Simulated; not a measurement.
# Co2Sn: a trial structure relaxed

Aim: relax Co2Sn from this start, beta-cristobalite type (Fd-3m, No. 227), and see where it ends.

Program: an electronic-structure code. Level of theory: DFT r2SCAN, scalar-relativistic, plane waves, PAW. These are calculated values, not measurements.

### Step 1. The system as given

The structure is cubic, space group Fd-3m (No. 227). Conventional cell: a = 7.061 Å, b = 7.061 Å, c = 7.061 Å, α = 90.00°, β = 90.00°, γ = 90.00°. Around Co (site symmetry -3m) lie 2 Sn at 1.53 Å. Sn (site symmetry -43m) is surrounded by 4 Co at 1.53 Å.

Coordinates:

```cif
data_structure
_symmetry_space_group_name_H-M 'P 1'
_symmetry_Int_Tables_number 1
_cell_length_a 4.9927
_cell_length_b 4.9927
_cell_length_c 4.9927
_cell_angle_alpha 60.000
_cell_angle_beta 60.000
_cell_angle_gamma 60.000
_cell_volume 88.00
loop_
_atom_site_label
_atom_site_type_symbol
_atom_site_fract_x
_atom_site_fract_y
_atom_site_fract_z
_atom_site_occupancy
Co1 Co 0.62500 0.62500 0.62500 1
Co2 Co 0.12500 0.62500 0.62500 1
Co3 Co 0.62500 0.62500 0.12500 1
Co4 Co 0.62500 0.12500 0.62500 1
Sn1 Sn 0.50000 0.50000 0.50000 1
Sn2 Sn 0.75000 0.75000 0.75000 1
```

### Step 2. Probe: one point at the start

The input, input.yaml:

```yaml
crystal:
  lattice:
    - [0.0, 3.5303944916, 3.5303944916]
    - [3.5303944916, 0.0, 3.5303944916]
    - [3.5303944916, 3.5303944916, 0.0]
  atoms:
    - { symbol: Co, position: [0.625, 0.625, 0.625], spin: 3.0 }
    - { symbol: Co, position: [0.125, 0.625, 0.625], spin: 3.0 }
    - { symbol: Co, position: [0.625, 0.625, 0.125], spin: 3.0 }
    - { symbol: Co, position: [0.625, 0.125, 0.625], spin: 3.0 }
    - { symbol: Sn, position: [0.5, 0.5, 0.5] }
    - { symbol: Sn, position: [0.75, 0.75, 0.75] }
basis:
  ecutwfc: 500
kpoints:
  mp_grid: { grid: [4, 4, 4] }
hamiltonian:
  xc: r2scan
scf:
  occupations: { method: gaussian, width: 0.1 }
  lower_state_search: "off"
output:
  forces: true
  stress: true
  eigenvalues: true
  populations: true
magnetization:
  spin_polarized: true
```

Launch:

```
$ dft run input.yaml --threads 1 --pin off --max-ram 3072MiB --backend cpu --events-out ev --progress --plain --runs-dir out
```

Output, shortened:

```text
Warning: RAYON_NUM_THREADS=1 ignored (pool sized by the plan → 1); use --threads N
[...]
Pseudopotentials: kind: paw
Pseudopotential: Co, paw, valence charge 17, recommended cutoff 500 eV (meta_gga), Co.paw
Pseudopotential: Sn, paw, valence charge 14, recommended cutoff 500 eV (meta_gga), Sn.paw
Functional definition: r2SCAN
[...]
Crystal: 6 atoms, lattice volume = 88.003 Å³
Basis set: ecut = 500 eV, 2229 PW (Γ), exchange–correlation on 160×160×160 points (64 copies of the dense FFT grid, shifted against one another)
Bands: 65, of which v1, the nominal top of the filled ones, is band 48 counted from 1 (47 counted from 0)
Symmetry: 48 space group operations
[...]
  atom   3  Co     0.00000000    -0.00000000    -0.00000000
  atom   4  Co     0.00000000    -0.00000000    -0.00000000
  atom   5  Sn     0.00000000    -0.00000000     0.00000000
  atom   6  Sn     0.00000000     0.00000000     0.00000000
[...]
--- Stress (GPa, compression-positive) ---
      513.277258       0.000000      -0.000000
        0.000000     513.277258       0.000000
        0.000000       0.000000     513.277258
  P = ⅓ Tr σ = 513.2773 GPa (5132.773 kbar)
--- Band table (eV; the first three rows and the last of 16) ---
[...]
--- Löwdin populations: 6 sites ---
  site symbol       q [e]    m [muB]
     0     Co     17.1714     0.4856
     1     Co     17.1714     0.4856
     2     Co     17.1714     0.4856
     3     Co     17.1714     0.4856
     4     Sn     13.2529     0.0028
     5     Sn     13.2529     0.0028
  spilling = 0.008422 (of n_electrons = 96.000000)
```

Wall time 38 s (1 thread of Arm Neoverse V2, shared host); peak memory 0.7 GiB.

By site:

```
atom  moment in the atom's sphere (μB)  Löwdin electrons
 Co1                              0.41             17.17
 Co2                              0.41             17.17
 Co3                              0.41             17.17
 Co4                              0.41             17.17
 Sn5                              0.03             13.25
 Sn6                              0.03             13.25
```

The Löwdin counts miss 0.81 of the 96 electrons, which the atomic orbitals do not span, so they are no charges.

The probe gives pressure 513.3 GPa, largest force 0.00 eV/Å, gap on this mesh none (metal). Stress or forces are large, so a loose relaxation on a coarse mesh comes first.

(Part 1 of 3 ends here.)
